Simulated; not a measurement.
# OF2: a trial structure relaxed, part 3 of 3

Where does OF2 go from the start given, Cu2Sb type (P4/nmm, No. 129)?

DFT PBE, scalar-relativistic, plane waves, PAW. Earlier steps stand in the parts before.

### 5 Changed: occupations.method cold, occupations.width 0.3

input.yaml reads:

```yaml
crystal:
  lattice:
    - [3.1775098307, 0.0, 0.0]
    - [0.0, 3.1775098307, 0.0]
    - [0.0, 0.0, 7.9782455595]
  atoms:
    - { symbol: O, position: [0.0, 0.5, 0.6243472758], spin: 2.18 }
    - { symbol: O, position: [0.5, 0.0, 0.3756527242], spin: 2.18 }
    - { symbol: F, position: [0.0, 0.0, 0.0], spin: 0.92 }
    - { symbol: F, position: [0.5, 0.5, 0.0], spin: 0.92 }
    - { symbol: F, position: [0.0, 0.5, 0.3714441379], spin: 0.92 }
    - { symbol: F, position: [0.5, 0.0, 0.6285558621], spin: 0.92 }
basis:
  ecutwfc: 420
kpoints:
  mp_grid: { grid: [12, 12, 6] }
hamiltonian:
  xc: pbe
scf:
  occupations: { method: cold, width: 0.3 }
output:
  forces: true
  eigenvalues: true
  stress: true
magnetization:
  spin_polarized: true
```

Started as:

```
$ dft run input.yaml --threads 1 --pin off --max-ram 2560MiB --backend cpu --events-out ev --progress --plain --runs-dir out
```

Standard output:

```text
Warning: RAYON_NUM_THREADS=1 ignored (pool sized by the plan → 1); use --threads N
Engine: dft, aarch64-unknown-linux-gnu
Pseudopotentials: kind: paw
Pseudopotential: O, paw, valence charge 6, recommended cutoff 420 eV (normal), O.paw
Pseudopotential: F, paw, valence charge 7, recommended cutoff 420 eV (normal), F.paw
Functional definition: PBE
  parameter kappa = 0.804
  parameter beta = 0.06672455060314922
  exchange = pbe_x(kappa = kappa, mu = beta*pi^2/3)
  correlation = pbe_c(beta = beta)
Crystal: 6 atoms, lattice volume = 80.553 Å³
Basis set: ecut = 420 eV, 1587 PW (Γ), exchange–correlation on 48×48×108 points (8 copies of the dense FFT grid, shifted against one another)
Bands: 31, of which v1, the nominal top of the filled ones, is band 20 counted from 1 (19 counted from 0)
Symmetry: 16 space group operations
Space group: P4/nmm (ITA 129), of the structure as read, at distance tolerance 4.3e-5 Å
Magnetic group: BNS 129.411 (UNI 1071), of the structure as read, at distance tolerance 4.3e-5 Å
k-points: 112 of 864
Non-local potential: O, projectors of the file, l = 0: 2, l = 1: 2, l = 2: 1
Non-local potential: F, projectors of the file, l = 0: 2, l = 1: 2, l = 2: 1
PAW form: soft (Blöchl's): semilocal exchange-correlation on the pseudo side does not see the compensation charge
PAW one-centre angular grid: O, 110 points (default); XC on 64 Gauss nodes
PAW one-centre angular grid: F, 110 points (default); XC on 64 Gauss nodes
Starting moments: Σ|m| = 8.04 μB on 6 of 6 sites
Initial wavefunctions: pseudopotential atomic-orbital guess
Functional: x = pbe(κ = 0.804, μ = 0.2195149727645171), c = pbe(β = 0.06672455060314922)
SCF iter   1: F=—  HF=-4347.682005 eV  |F-HF|=—  |Δ(HF+E_count)|=         —  Δρ=9.81e-2 (↑3.49e-2 ↓9.81e-2)  dr2=1.98e1  dr2_m=1.45e0  M=6.028 μB ∫|m|=6.076 μB  β_m=0.30  ethr=3.10e-3  ⟨swp⟩=5.7  Hψ=26248  notcnv=0
preconditioner: auto → none  [metal: Δε(μ)=0.006 eV  Ē_g=18.272 eV  σ=0.300 eV  W_gap=0.01  n_scr=18 (ndim 8)  ℏωp=26.2 eV  f_vac=0.180  D(μ)=5.35/eV (n_scr^D=56)  sad-step TF]
SCF iter   2: F=—  HF=-4346.307744 eV  |F-HF|=—  |Δ(HF+E_count)|=    1.37e0  S|Δr|=    0.00e0  Δρ=3.89e-2 (↑3.63e-2 ↓3.89e-2)  dr2=1.34e0  dr2_m=4.70e-1  M=7.578 μB ∫|m|=7.588 μB  β_m=1.00  ethr=3.10e-3  ⟨swp⟩=2.3  Hψ=14298  notcnv=0  defer=584
spin-set hold released at iteration 2 (site moments show no strong build): the magnetisation degrees of freedom join the quasi-Newton model from the next iteration; the mixer history was kept
SCF iter   3: F=—  HF=-4346.323880 eV  |F-HF|=—  |Δ(HF+E_count)|=   1.61e-2  S|Δr|=    0.00e0  Δρ=3.36e-2 (↑3.36e-2 ↓2.74e-2)  dr2=4.00e0  dr2_m=1.62e-1  M=6.747 μB ∫|m|=6.801 μB  β_m=0.30  ethr=3.10e-3  ⟨swp⟩=2.6  Hψ=11496  notcnv=0  defer=579
SCF iter   4: F=—  HF=-4346.597783 eV  |F-HF|=—  |Δ(HF+E_count)|=   2.74e-1  S|Δr|=    0.00e0  Δρ=3.71e-2 (↑2.27e-2 ↓3.71e-2)  dr2=3.72e0  dr2_m=1.23e-1  M=7.506 μB ∫|m|=7.529 μB  β_m=0.23  ethr=3.10e-3  ⟨swp⟩=2.5  Hψ=11383  notcnv=0  defer=512
SCF iter   5: F=—  HF=-4346.368816 eV  |F-HF|=—  |Δ(HF+E_count)|=   2.29e-1  S|Δr|=    0.00e0  Δρ=2.43e-2 (↑1.60e-2 ↓2.43e-2)  dr2=8.22e-1  dr2_m=1.76e-1  M=7.952 μB ∫|m|=7.974 μB  β_m=0.32  ethr=3.10e-3  ⟨swp⟩=1.0  Hψ=8707  notcnv=0  defer=484
SCF iter   6: F=—  HF=-4346.400582 eV  |F-HF|=—  |Δ(HF+E_count)|=   3.18e-2  S|Δr|=    0.00e0  Δρ=2.06e-2 (↑9.29e-3 ↓2.06e-2)  dr2=5.78e-1  dr2_m=1.16e-1  M=8.177 μB ∫|m|=8.208 μB  β_m=0.54  ethr=2.06e-3  ⟨swp⟩=1.0  Hψ=7189  notcnv=0  defer=483
SCF iter   7: F=—  HF=-4346.387263 eV  |F-HF|=—  |Δ(HF+E_count)|=   1.33e-2  S|Δr|=    0.00e0  Δρ=1.41e-2 (↑1.35e-2 ↓1.41e-2)  dr2=3.58e-1  dr2_m=5.70e-2  M=7.869 μB ∫|m|=7.920 μB  β_m=0.46  ethr=1.44e-3  ⟨swp⟩=1.2  Hψ=7815  notcnv=0  defer=485
SCF iter   8: F=—  HF=-4346.362980 eV  |F-HF|=—  |Δ(HF+E_count)|=   2.43e-2  S|Δr|=    0.00e0  Δρ=1.43e-2 (↑1.43e-2 ↓1.27e-2)  dr2=5.55e-2  dr2_m=1.11e-1  M=7.598 μB ∫|m|=7.657 μB  β_m=0.73  ethr=8.95e-4  ⟨swp⟩=1.0  Hψ=7412  notcnv=0  defer=477
SCF iter   9: F=—  HF=-4346.376556 eV  |F-HF|=—  |Δ(HF+E_count)|=   1.36e-2  S|Δr|=    0.00e0  Δρ=9.03e-3 (↑8.99e-3 ↓9.03e-3)  dr2=6.66e-2  dr2_m=5.00e-2  M=7.559 μB ∫|m|=7.613 μB  β_m=0.64  ethr=1.39e-4  ⟨swp⟩=1.1  Hψ=6946  notcnv=0  defer=477
SCF iter  10: F=—  HF=-4346.382078 eV  |F-HF|=—  |Δ(HF+E_count)|=   5.52e-3  S|Δr|=    0.00e0  Δρ=5.80e-3 (↑5.80e-3 ↓5.60e-3)  dr2=4.63e-2  dr2_m=1.56e-2  M=7.620 μB ∫|m|=7.668 μB  β_m=0.61  ethr=1.39e-4  ⟨swp⟩=1.0  Hψ=7124  notcnv=0  defer=480
SCF iter  11: F=—  HF=-4346.380323 eV  |F-HF|=—  |Δ(HF+E_count)|=   1.76e-3  S|Δr|=    0.00e0  Δρ=1.56e-3 (↑1.56e-3 ↓1.12e-3)  dr2=2.32e-3  dr2_m=8.23e-4  M=7.727 μB ∫|m|=7.768 μB  β_m=0.80  ethr=1.16e-4  ⟨swp⟩=1.0  Hψ=7240  notcnv=0  defer=479
SCF iter  12: F=—  HF=-4346.380484 eV  |F-HF|=—  |Δ(HF+E_count)|=   1.60e-4  S|Δr|=    0.00e0  Δρ=1.26e-3 (↑1.10e-3 ↓1.26e-3)  dr2=1.54e-3  dr2_m=8.32e-4  M=7.724 μB ∫|m|=7.767 μB  β_m=0.77  ethr=5.79e-6  ⟨swp⟩=2.0  Hψ=9076  notcnv=0  defer=478
SCF iter  13: F=—  HF=-4346.380453 eV  |F-HF|=—  |Δ(HF+E_count)|=   3.05e-5  S|Δr|=    0.00e0  Δρ=1.34e-4 (↑5.72e-5 ↓1.34e-4)  dr2=2.39e-5  dr2_m=5.44e-6  M=7.752 μB ∫|m|=7.793 μB  β_m=0.81  ethr=3.85e-6  ⟨swp⟩=1.0  Hψ=6633  notcnv=0  defer=478
SCF iter  14: F=—  HF=-4346.381089 eV  |F-HF|=—  |Δ(HF+E_count)|=   6.35e-4  S|Δr|=    0.00e0  Δρ=6.66e-5 (↑4.80e-5 ↓6.66e-5)  dr2=9.22e-6  dr2_m=1.32e-6  M=7.747 μB ∫|m|=7.789 μB  β_m=0.78  ethr=5.98e-8  ⟨swp⟩=2.0  Hψ=10364  notcnv=0  defer=478
SCF iter  15: F=—  HF=-4346.381089 eV  |F-HF|=—  |Δ(HF+E_count)|=   4.08e-7  S|Δr|=    0.00e0  Δρ=6.10e-5 (↑4.51e-5 ↓6.10e-5)  dr2=8.80e-6  dr2_m=7.99e-7  M=7.751 μB ∫|m|=7.792 μB  β_m=0.62  ethr=2.30e-8  ⟨swp⟩=1.0  Hψ=6378  notcnv=0  defer=478
SCF iter  16: F=—  HF=-4346.381089 eV  |F-HF|=—  |Δ(HF+E_count)|=   3.57e-7  S|Δr|=    0.00e0  Δρ=2.81e-5 (↑1.08e-5 ↓2.81e-5)  dr2=8.82e-7  dr2_m=1.44e-7  M=7.749 μB ∫|m|=7.790 μB  β_m=0.56  ethr=2.20e-8  ⟨swp⟩=1.0  Hψ=6378  notcnv=0  defer=478
SCF iter  17: F=—  HF=-4346.381089 eV  |F-HF|=—  |Δ(HF+E_count)|=   7.73e-8  S|Δr|=    0.00e0  Δρ=1.08e-5 (↑5.13e-6 ↓1.08e-5)  dr2=1.53e-7  dr2_m=1.66e-8  M=7.749 μB ∫|m|=7.791 μB  β_m=0.61  ethr=2.20e-9  ⟨swp⟩=1.0  Hψ=6378  notcnv=0  defer=478
SCF iter  18: F=-4346.381089 eV  HF=-4346.381089 eV  |F-HF|=2.46e-8  |Δ(HF+E_count)|=   1.04e-8  S|Δr|=    0.00e0  Δρ=4.63e-6 (↑3.42e-6 ↓4.63e-6)  dr2=2.87e-8  dr2_m=4.59e-9  M=7.749 μB ∫|m|=7.790 μB  ethr=2.50e-10  ⟨swp⟩=8.5  Hψ=23714  notcnv=0
SCF 1 converged in 18 iterations: F = -4346.381089 eV  dr2 = 2.87e-8
this state was not tested for a lower state beside it, because cold or Methfessel-Paxton smearing, or corrected tetrahedra, fill the levels in a way that the test cannot read (fill_not_monotonic; see scf.lower_state_search)
SCF converged after 18 iterations
Magnetization: 7.7490 μB (23.8745 up, 16.1255 down)
Absolute magnetization: 7.7904 μB (∫|ρ↑−ρ↓|, with the PAW one-centre terms)
Spin contamination: 0.0307 ħ² per cell (⟨S²⟩ above its minimum at these occupations)
Per-site moments (μB) at R_I (Å): [(1.9734253801617703, 0.832310876485395), (1.9734253801617707, 0.8323108764853953), (0.9564216085161665, 0.9268209837871416), (0.9564216085161664, 0.9268209837871416), (0.7075553090109197, 0.832310876485395), (0.707555309010919, 0.8323108764853953)]
Free energy (F): -4346.381089 eV
Harris-Foulkes:  -4346.381089 eV  (|F-HF|=2.46e-8)
Internal energy: -4346.490390 eV  (E = F + TS)
E sigma→0 (E₀):  -4346.417522 eV
Entropy (-TS):   0.109301 eV (18.217 meV/atom)
Fermi energy:    -2.210355 eV
--- Per-component energies (eV) ---
  E_band       = -367.891120
  E_kinetic    = 1129.498773
  E_local      = -3279.393249  (includes V_loc(G=0)·N_el)
  E_nonlocal   = 397.297244
  E_hartree    = 1143.679947
  E_xc         = -450.855659
  E_vxc        = -575.861932  (∫ρ·V_xc dr)
  E_paw        = -1110.423274  (= ΣΔE_a)
  E_vpaw       = -326.808831  (= ΣTr[D̂ρ^β])
  E_aug_tail   = 0.012288  (compensation charges beyond the density's cutoff)
  E_ewald      = -2176.306459
  E_smearing   = 0.109301  (= −TS)
  E_closure    = 0.000000  (closes the sum)
  Σ components = -4346.381089   (vs F -4346.381089, Δ=0.00e0)
--- Forces (eV/Å), atoms counted from 1 ---
  atom   1  O      0.00000000     0.00000000    -0.00347987
  atom   2  O      0.00000000     0.00000000     0.00347987
  atom   3  F      0.00000000     0.00000000     0.00000000
  atom   4  F     -0.00000000     0.00000000     0.00000000
  atom   5  F      0.00000000     0.00000000    -0.00116666
  atom   6  F      0.00000000     0.00000000     0.00116666
  max |Σ_I F_I| component: 4.34e-19 eV/Å
--- Stress (GPa, compression-positive) ---
       -0.579109       0.000000       0.000000
        0.000000      -0.579109       0.000000
        0.000000       0.000000       0.098731
  P = ⅓ Tr σ = -0.3532 GPa (-3.532 kbar)
--- Band table (eV; the first three rows and the last of 224) ---
  k-point 0 ↑: bands = ["-24.1666", "-23.8618", "-23.0744", "-22.3620", "-20.0739", "-19.5342", "-6.9714", "-6.3603", "-6.3603", "-5.7745", "-5.7745", "-5.5350", "-5.5350", "-5.1465", "-4.7696", "-3.3892", "-3.1008", "-3.1008", "-3.0819", "-2.8841", "-2.8841", "-2.4455", "-2.4455", "-2.3451", "8.0020", "10.2124", "12.3518", "13.5899", "16.2379", "16.7752", "17.2726"]
  k-point 1 ↑: bands = ["-24.1658", "-23.8630", "-23.0740", "-22.3619", "-20.0738", "-19.5342", "-6.9841", "-6.3595", "-6.3595", "-5.7774", "-5.7774", "-5.5328", "-5.5328", "-5.1380", "-4.7304", "-3.4293", "-3.1006", "-3.1006", "-3.0812", "-2.8841", "-2.8841", "-2.4454", "-2.4454", "-2.3442", "8.0801", "10.0286", "12.5547", "13.5979", "16.2383", "16.6049", "16.7380"]
  k-point 2 ↑: bands = ["-24.1640", "-23.8656", "-23.0732", "-22.3620", "-20.0736", "-19.5343", "-7.0089", "-6.3580", "-6.3580", "-5.7832", "-5.7832", "-5.5289", "-5.5289", "-5.1253", "-4.6403", "-3.5180", "-3.1006", "-3.1006", "-3.0818", "-2.8849", "-2.8849", "-2.4454", "-2.4454", "-2.3445", "8.2730", "9.6676", "12.9565", "13.6143", "15.8705", "16.2735", "16.6654"]
  k-point 111 ↓: bands = ["-21.6717", "-21.6717", "-21.3814", "-21.3814", "-16.1465", "-16.1465", "-5.5303", "-5.5303", "-4.8728", "-4.8728", "-4.3288", "-4.3288", "-3.6106", "-3.6106", "-2.7674", "-2.7674", "-0.3620", "-0.3620", "0.0511", "0.0511", "0.4855", "0.4855", "0.8342", "0.8342", "14.5797", "14.5797", "14.6355", "14.6355", "14.7329", "14.7329", "15.8632"]
```

Wall time 39 s (1 thread of Arm Neoverse V2, shared host); peak memory 0.56 GiB.

| run | ending | energy change | pressure (GPa) | gap (eV) | abs. moment (μB) | force (eV/Å) | cycles | time |
| --- | --- | --- | --- | --- | --- | --- | --- | --- |
| step 4 | converged | 0 | 0.0 | 0.00 | 7.82 | 0.00 | - | 8 min |
| variant | converged | -0.4 meV/atom (σ→0) | -0.4 | 0.00 | 7.79 | 0.00 | 18 | 39 s |

Changing the smearing moves the energy by -0.4 meV/atom (σ→0 values), and the pressure goes from 0.0 to -0.4 GPa.

### 6 Results

The summary covers parts 1 to 3. Changes of volume or cell count from the first structure of part 1.

Formation energies count from the elements, computed with the same settings in runs not shown here.

| quantity | value |
| --- | --- |
| cell | a = 3.178 Å, b = 3.178 Å, c = 7.978 Å, α = 90.00°, β = 90.00°, γ = 90.00° |
| space group | P4/nmm (No. 129) |
| volume | 13.43 Å³/atom |
| gap on the mesh | none (metal) |
| formation energy from the elements | +0.983 eV/atom |
| largest moment | 1.98 μB |

The space group stayed P4/nmm, and from the first guess the volume went from 13.10 to 13.43 Å³/atom. The formation energy of +0.98 eV/atom is positive, so the elements lie lower than this structure; another structure of the compound can lie lower.
